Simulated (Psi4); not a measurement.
# B3LYP/def2-TZVPD (density fitting, core potential, sweep point 8) run of SbF3 (SMILES [F][Sb]([F])[F])

What is the vertical ionisation energy of SbF3 at B3LYP/def2-TZVPD (density fitting, core potential, sweep point 8)? 

The calculation is run with Psi4 1.11.

4 further runs of the same task are left out: 4 set aside as unsound or not needed.

### Step 1. The molecule

SbF3 has 4 atoms, charge 0, and is taken as a singlet. SMILES: `[F][Sb]([F])[F]`. Geometry: a GFN2-xTB relaxation, a rough one for these elements and not checked as a minimum.

Bond lengths: Sb1–F2 1.950 Å, Sb1–F3 1.950 Å, Sb1–F4 1.951 Å. Angles: F2–Sb1–F3 88.2°, F2–Sb1–F4 88.1°, F3–Sb1–F4 88.0°.

### Step 2. The energy at B3LYP/def2-TZVPD (density fitting, core potential, sweep point 8)

f3sb.inp reads:

```
memory 1.6 GB

molecule molecule1 {
  Sb    -0.004270     0.005580     0.872110
  F      1.568300    -0.029050    -0.280230
  F     -0.758980     1.366260    -0.304070
  F     -0.805050    -1.342800    -0.287810
  symmetry c1
}

set {
  basis                def2-TZVPD
  puream               true
  scf_type             df
  dft_radial_points    250
  dft_spherical_points 1202
}

E = energy("b3lyp")
```

Run with:

```bash
$ psi4 -n 1 f3sb.inp f3sb.out
```

f3sb.out:

```text
[...]
    !!!  WARNING: ECP capability is in beta. Please check occupations closely.  !!!
[...]
  Running in c1 symmetry.
[...]
  Nuclear repulsion =  215.910875165842015
[...]
  Multiplicity = 1
[...]
  Nalpha       = 25
  Nbeta        = 25
[...]
    Number of basis functions: 176
[...]
   @DF-RKS iter   1:  -539.84724039722710   -1.75101e+00   5.05056e-03 ADIIS/DIIS
[...]
   @DF-RKS iter   8:  -540.10555835885020   -6.47024e-07   6.93077e-07 DIIS
[...]
    Orbital Energies [Eh]
    ---------------------
    Doubly Occupied:
       1A    -24.668974     2A    -24.668743     3A    -24.668697
       4A     -5.821467     5A     -4.049715     6A     -4.049696
       7A     -4.043779     8A     -1.411880     9A     -1.411850
      10A     -1.403834    11A     -1.403820    12A     -1.399452
      13A     -1.170893    14A     -1.140866    15A     -1.140628
      16A     -0.614467    17A     -0.467616    18A     -0.467417
      19A     -0.448833    20A     -0.422565    21A     -0.422532
      22A     -0.401197    23A     -0.400980    24A     -0.397532
      25A     -0.371027
[...]
  @DF-RKS Final Energy:  -540.10555835885020
   => Energetics <=
    Nuclear Repulsion Energy =            215.9108751658420147
    One-Electron Energy =               -1268.9523503089667429
    Two-Electron Energy =                 554.1458221723576116
    DFT Exchange-Correlation Energy =     -41.2099053880831434
    Empirical Dispersion Energy =           0.0000000000000000
    VV10 Nonlocal Energy =                  0.0000000000000000
    Total Energy =                       -540.1055583588502031
[...]
 Multipole Moments:
 ------------------------------------------------------------------------------------
     Multipole            Electronic (a.u.)      Nuclear  (a.u.)        Total (a.u.)
 ------------------------------------------------------------------------------------
 L = 1.  Multiply by 2.5417464519 to convert [e a0] to [Debye]
 Dipole X            :         -0.1266952            0.1181431           -0.0085522
 Dipole Y            :          0.1675064           -0.1544575            0.0130488
 Dipole Z            :         26.1419266          -24.1296843            2.0122423
 Magnitude           :                                                    2.0123027
[...]
```

Run time: 86 s. Hardware: 1 thread of Intel Xeon Platinum 8488C (Sapphire Rapids), shared host; peak memory 1.3 GiB.

### Step 3. The doublet cation

job.inp reads:

```
memory 1600 mb

molecule geom {
  1 2
  Sb    -0.004270     0.005580     0.872110
  F      1.568300    -0.029050    -0.280230
  F     -0.758980     1.366260    -0.304070
  F     -0.805050    -1.342800    -0.287810
  symmetry c1
}

set reference uks
set puream true
set scf_type df
set dft_radial_points 250
set dft_spherical_points 1202
set maxiter 150

energy('b3lyp/def2-TZVPD')
print_variables()
```

Run with:

```bash
$ psi4 -n 1 job.inp job.out
```

job.out:

```text
[...]
    !!!  WARNING: ECP capability is in beta. Please check occupations closely.  !!!
[...]
  Running in c1 symmetry.
[...]
  Nuclear repulsion =  215.910875165842015
[...]
  Multiplicity = 2
[...]
  Nalpha       = 25
  Nbeta        = 24
[...]
    Number of basis functions: 176
[...]
   @DF-UKS iter   1:  -539.50214579100839   -1.40592e+00   3.86266e-03 ADIIS/DIIS
[...]
   @DF-UKS iter  11:  -539.63935702635695   -6.70794e-08   5.92371e-07 DIIS
[...]
   @S^2 Observed:                7.632687460E-01
[...]
    Orbital Energies [Eh]
    ---------------------
    Alpha Occupied:
       1A    -24.956964     2A    -24.956870     3A    -24.956861
       4A     -6.115079     5A     -4.341352     6A     -4.341327
       7A     -4.340851     8A     -1.703776     9A     -1.703758
      10A     -1.695551    11A     -1.695541    12A     -1.694826
      13A     -1.448578    14A     -1.419432    15A     -1.419300
      16A     -0.891488    17A     -0.746818    18A     -0.746668
      19A     -0.717051    20A     -0.692379    21A     -0.692342
      22A     -0.668202    23A     -0.668072    24A     -0.664033
      25A     -0.659792
    Alpha Virtual:
[...]
  @DF-UKS Final Energy:  -539.63935702635695
   => Energetics <=
    Nuclear Repulsion Energy =            215.9108751658420147
    One-Electron Energy =               -1255.0452665948455433
    Two-Electron Energy =                 540.3893446490847055
    DFT Exchange-Correlation Energy =     -40.8943102464381525
    Empirical Dispersion Energy =           0.0000000000000000
    VV10 Nonlocal Energy =                  0.0000000000000000
    Total Energy =                       -539.6393570263569472
[...]
 Multipole Moments:
 ------------------------------------------------------------------------------------
     Multipole            Electronic (a.u.)      Nuclear  (a.u.)        Total (a.u.)
 ------------------------------------------------------------------------------------
 L = 1.  Multiply by 2.5417464519 to convert [e a0] to [Debye]
 Dipole X            :         -0.1270925            0.1181431           -0.0089495
 Dipole Y            :          0.1665388           -0.1544575            0.0120813
 Dipole Z            :         26.0085681          -24.1296843            1.8788837
 Magnitude           :                                                    1.8789439
[...]
```

Wall time 3.2 min (1 thread of Intel Xeon Platinum 8488C (Sapphire Rapids), shared host); peak memory 1.3 GiB.

### Step 4. Outcome

At B3LYP/def2-TZVPD (density fitting, core potential, sweep point 8):

| quantity | value |
| --- | --- |
| singlet SbF3: total energy | -540.10556 Eh |
| singlet SbF3: dipole moment | 5.11 D |
| singlet SbF3: HOMO energy | -10.10 eV |
| singlet SbF3: LUMO energy | -2.75 eV |
| singlet SbF3: HOMO–LUMO gap | 7.35 eV |
| doublet cation: total energy | -539.63936 Eh |
| doublet cation: HOMO energy (highest over α and β) | -17.83 eV |
| doublet cation: LUMO energy (lowest over α and β) | -15.30 eV |
| doublet cation: ⟨S²⟩ | 0.763 |
| vertical ionisation energy (to the doublet cation) | 12.686 eV |

What this shows: Removing an electron at fixed nuclei costs 12.69 eV (293 kcal/mol). −ε(HOMO) before ionisation, 10.10 eV, is 2.59 eV below this ionisation energy.
